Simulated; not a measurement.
**CH₆FNSn: geometry optimisation**

The task: find the minimum of CH₆FNSn nearest to the start.

Computed with an electronic-structure code. Level: RKS PBE-D4/def2-SVP.

## Step 1: The starting structure

SMILES `C[NH][SnH2][F]`, 10 atoms, charge 0, spin multiplicity 1.

Atoms are counted from 1 here; the program's logs count them from 0.

Bond lengths: C1–N2 1.457 Å, C1–H5 1.113 Å, C1–H6 1.111 Å, C1–H7 1.116 Å, N2–Sn3 2.038 Å, N2–H8 1.026 Å, Sn3–F4 1.977 Å, Sn3–H9 1.722 Å, Sn3–H10 1.722 Å. Angles: N2–C1–H5 110.6°, N2–C1–H6 109.9°, N2–C1–H7 115.2°, H5–C1–H6 106.4°, H5–C1–H7 107.4°, H6–C1–H7 106.9°, C1–N2–Sn3 121.3°, C1–N2–H8 112.5°, Sn3–N2–H8 113.3°, N2–Sn3–F4 110.6°, N2–Sn3–H9 107.6°, N2–Sn3–H10 108.6°, F4–Sn3–H9 104.8°, F4–Sn3–H10 105.6°, H9–Sn3–H10 119.5°.

Geometry (Å):

```xyz
10
charge 0, multiplicity 1
C    -1.00652    1.11258   -0.04188
N     0.27918    0.58819   -0.48324
Sn    1.05056   -1.12688    0.30313
F    -0.08437   -2.67720   -0.16307
H    -1.08525    2.19971   -0.26934
H    -1.09673    1.01529    1.06088
H    -1.90050    0.61352   -0.48637
H     0.40460    0.66083   -1.49909
H     0.94633   -1.00624    2.01724
H     2.57579   -1.43098   -0.43535
```

## Step 2: Relaxation

File input.yaml:

```yaml
crystal:
  periodic: [false, false, false]
  atoms:
    - { symbol: C, position_ang: [-1.00652, 1.112576, -0.041875] }
    - { symbol: "N", position_ang: [0.27918, 0.588192, -0.483242] }
    - { symbol: Sn, position_ang: [1.050561, -1.126885, 0.303128] }
    - { symbol: F, position_ang: [-0.084367, -2.677197, -0.163069] }
    - { symbol: H, position_ang: [-1.085247, 2.199707, -0.269344] }
    - { symbol: H, position_ang: [-1.096728, 1.01529, 1.060876] }
    - { symbol: H, position_ang: [-1.900503, 0.613515, -0.486372] }
    - { symbol: H, position_ang: [0.404604, 0.66083, -1.499087] }
    - { symbol: H, position_ang: [0.946329, -1.006243, 2.017236] }
    - { symbol: H, position_ang: [2.575792, -1.430984, -0.435351] }
basis:
  gaussian: { orbitals: def2-SVP }
hamiltonian:
  xc: pbe
  dispersion: d4
output:
  forces: true
relax:
  f_tol: 0.003
  max_steps: 120
```

Started as:

```sh
dft run input.yaml --threads 1 --pin off --max-ram 2560MiB --backend cpu --events-out ev --progress --plain --runs-dir out
```

Log:

```text
Warning: RAYON_NUM_THREADS=1 ignored (pool sized by the plan → 1); use --threads N
The last accepted step is kept in <dir> (removed where the run ends without a failure and the disk answers)
Engine: dft, aarch64-unknown-linux-gnu
Functional definition: PBE
  parameter kappa = 0.804
  parameter beta = 0.06672455060314922
  exchange = pbe_x(kappa = kappa, mu = beta*pi^2/3)
  correlation = pbe_c(beta = beta)
1117 factors; their error is unknown
mean field evaluation 1: about -11151.5679 eV, gradient 7.2e1 eV
mean field evaluation 2: about -11073.1897 eV, gradient 1.8e2 eV
mean field evaluation 4: about -11162.3386 eV, gradient 1.6e1 eV
mean field evaluation 8: about -11162.8856 eV, gradient 2.6e-1 eV
mean field evaluation 16: about -11162.8463 eV, gradient 7.2e-4 eV
mean field -11162.84627965 eV, -410.2270343283 hartree, gradient 3.8e-5 eV, S^2 0.000000; 0 other end points of the search recorded, 0 dependent functions left out
the calculation of the forces begins
reference -11162.84632202 eV, -410.2270358854 hartree; 25, 25 occupied and 73, 73 virtual orbitals, 1117 factors
relax step   1: F+E_penalty+E_count = -11163.02292752 eV  Δ(F+E_penalty+E_count) = +0.000e0 eV  max|allowed force component| = 1.567e-2 eV/Å  Δτ_max = 0.0000 Å  (28 SCF iters, accepted)
these checks for a lower state are left out or cut short: starts, cluster_reference, orbital_swaps, neighbouring_geometries, increment
1117 factors; their error is unknown
mean field -11162.84642018 eV, -410.2270394927 hartree, gradient 1.8e-5 eV, S^2 0.000000; 0 other end points of the search recorded, 0 dependent functions left out
the calculation of the forces begins
reference -11162.84646256 eV, -410.2270410499 hartree; 25, 25 occupied and 73, 73 virtual orbitals, 1117 factors
relax step   2: F+E_penalty+E_count = -11163.02303540 eV  Δ(F+E_penalty+E_count) = -1.079e-4 eV  max|allowed force component| = 1.041e-2 eV/Å  Δτ_max = 0.0069 Å  (24 SCF iters, accepted)
these checks for a lower state are left out or cut short: starts, cluster_reference, orbital_swaps, neighbouring_geometries, increment
1117 factors; their error is unknown
mean field -11162.84652509 eV, -410.2270433478 hartree, gradient 1.7e-5 eV, S^2 0.000000; 0 other end points of the search recorded, 0 dependent functions left out
the calculation of the forces begins
reference -11162.84656747 eV, -410.2270449053 hartree; 25, 25 occupied and 73, 73 virtual orbitals, 1117 factors
relax step   3: F+E_penalty+E_count = -11163.02309870 eV  Δ(F+E_penalty+E_count) = -6.329e-5 eV  max|allowed force component| = 5.689e-3 eV/Å  Δτ_max = 0.0068 Å  (23 SCF iters, accepted)
these checks for a lower state are left out or cut short: starts, cluster_reference, orbital_swaps, neighbouring_geometries, increment
1117 factors; their error is unknown
mean field evaluation 32: about -11162.8831 eV, gradient 8.3e-1 eV
mean field -11162.84637580 eV, -410.2270378616 hartree, gradient 2.4e-5 eV, S^2 0.000000; 0 other end points of the search recorded, 0 dependent functions left out
the calculation of the forces begins
reference -11162.84641819 eV, -410.2270394194 hartree; 25, 25 occupied and 73, 73 virtual orbitals, 1117 factors
relax step   4: F+E_penalty+E_count = -11163.02295345 eV  Δ(F+E_penalty+E_count) = +1.452e-4 eV  max|allowed force component| = 8.161e-2 eV/Å  Δτ_max = 0.0203 Å  (30 SCF iters, rejected (line search))
these checks for a lower state are left out or cut short: starts, cluster_reference, orbital_swaps, neighbouring_geometries, increment
1117 factors; their error is unknown
mean field -11162.84662733 eV, -410.2270471052 hartree, gradient 2.4e-5 eV, S^2 0.000000; 0 other end points of the search recorded, 0 dependent functions left out
the calculation of the forces begins
reference -11162.84666972 eV, -410.2270486631 hartree; 25, 25 occupied and 73, 73 virtual orbitals, 1117 factors
relax step   5: F+E_penalty+E_count = -11163.02318156 eV  Δ(F+E_penalty+E_count) = -8.286e-5 eV  max|allowed force component| = 1.195e-2 eV/Å  Δτ_max = 0.0100 Å  (31 SCF iters, accepted)
these checks for a lower state are left out or cut short: starts, cluster_reference, orbital_swaps, neighbouring_geometries, increment
1117 factors; their error is unknown
mean field -11162.84665976 eV, -410.2270482971 hartree, gradient 2.4e-5 eV, S^2 0.000000; 0 other end points of the search recorded, 0 dependent functions left out
the calculation of the forces begins
reference -11162.84670216 eV, -410.2270498551 hartree; 25, 25 occupied and 73, 73 virtual orbitals, 1117 factors
relax step   6: F+E_penalty+E_count = -11163.02319431 eV  Δ(F+E_penalty+E_count) = -1.275e-5 eV  max|allowed force component| = 6.630e-3 eV/Å  Δτ_max = 0.0121 Å  (31 SCF iters, accepted)
these checks for a lower state are left out or cut short: starts, cluster_reference, orbital_swaps, neighbouring_geometries, increment
1117 factors; their error is unknown
mean field -11162.84667864 eV, -410.2270489908 hartree, gradient 7.6e-6 eV, S^2 0.000000; 0 other end points of the search recorded, 0 dependent functions left out
the calculation of the forces begins
reference -11162.84672104 eV, -410.2270505489 hartree; 25, 25 occupied and 73, 73 virtual orbitals, 1117 factors
relax step   7: F+E_penalty+E_count = -11163.02320794 eV  Δ(F+E_penalty+E_count) = -1.362e-5 eV  max|allowed force component| = 2.916e-3 eV/Å  Δτ_max = 0.0034 Å  (22 SCF iters, accepted)
1117 factors; their error is unknown
mean field evaluation 64: about -11162.3518 eV, gradient 1.6e1 eV
mean field -11162.84667864 eV, -410.2270489908 hartree, gradient 7.5e-6 eV, S^2 0.000000; 1 other end points of the search recorded, 0 dependent functions left out
the calculation of the forces begins
reference -11162.84672104 eV, -410.2270505489 hartree; 25, 25 occupied and 73, 73 virtual orbitals, 1117 factors
Total energy: -11163.02325034 eV, -410.2335378809 hartree
Atom 0 at    -1.003330     1.117643    -0.038835 Å, force    -0.002916     0.000113    -0.000557 eV/Å
Atom 1 at     0.270284     0.578030    -0.493720 Å, force     0.002215    -0.000895     0.000671 eV/Å
Atom 2 at     1.048009    -1.129680     0.302604 Å, force    -0.000026    -0.002758    -0.001030 eV/Å
Atom 3 at    -0.059239    -2.696198    -0.177783 Å, force    -0.001093     0.000444     0.000494 eV/Å
Atom 4 at    -1.073510     2.205281    -0.265562 Å, force     0.000283     0.000384    -0.000057 eV/Å
Atom 5 at    -1.081536     1.021527     1.064815 Å, force     0.000312    -0.000106    -0.000134 eV/Å
Atom 6 at    -1.908482     0.628673    -0.472203 Å, force     0.001329     0.000095     0.000380 eV/Å
Atom 7 at     0.386087     0.646845    -1.510718 Å, force    -0.000929     0.000676    -0.000434 eV/Å
Atom 8 at     0.921740    -1.001277     2.015150 Å, force    -0.000141     0.000511     0.000675 eV/Å
Atom 9 at     2.583078    -1.422044    -0.420848 Å, force     0.000966     0.001535    -0.000007 eV/Å
Dipole moment:     0.160958     0.423619     0.001693 e Å
```

Run time: 25 s. Hardware: 1 thread of Arm Neoverse V2, shared host; peak memory 0.15 GiB.

The steps of the relaxation:

```csv
step,energy from step 1 (eV),largest force component (eV/Å)
1,0.0000,0.0157
2,-0.0001,0.0104
3,-0.0002,0.0057
4,0.0000,0.0816
5,-0.0003,0.0120
6,-0.0003,0.0066
7,-0.0003,0.0029
```

Bond lengths before and after, largest changes first:

```csv
bond,before (Å),after (Å),change (Å)
C1–N2,1.457,1.456,-0.001
Sn3–H9,1.722,1.722,+0.000
Sn3–F4,1.977,1.978,+0.000
Sn3–H10,1.722,1.722,+0.000
N2–H8,1.026,1.026,-0.000
C1–H5,1.113,1.113,-0.000
C1–H7,1.116,1.116,+0.000
C1–H6,1.111,1.111,-0.000
```

## Step 3: Results

| quantity | value |
| --- | --- |
| energy gained | 0.0003 eV |
| root mean square move | 0.020 Å |
| dipole moment | 2.18 D |

What this shows: Bond lengths: C1–N2 1.456 Å, C1–H5 1.113 Å, C1–H6 1.111 Å, C1–H7 1.116 Å, N2–Sn3 2.038 Å, N2–H8 1.026 Å, Sn3–F4 1.978 Å, Sn3–H9 1.722 Å, Sn3–H10 1.722 Å. Angles: N2–C1–H5 110.7°, N2–C1–H6 109.9°, N2–C1–H7 115.2°, H5–C1–H6 106.4°, H5–C1–H7 107.3°, H6–C1–H7 106.9°, C1–N2–Sn3 121.5°, C1–N2–H8 112.6°, Sn3–N2–H8 113.6°, N2–Sn3–F4 110.8°, N2–Sn3–H9 107.3°, N2–Sn3–H10 108.6°, F4–Sn3–H9 105.0°, F4–Sn3–H10 105.2°, H9–Sn3–H10 119.7°. No frequencies were computed here.
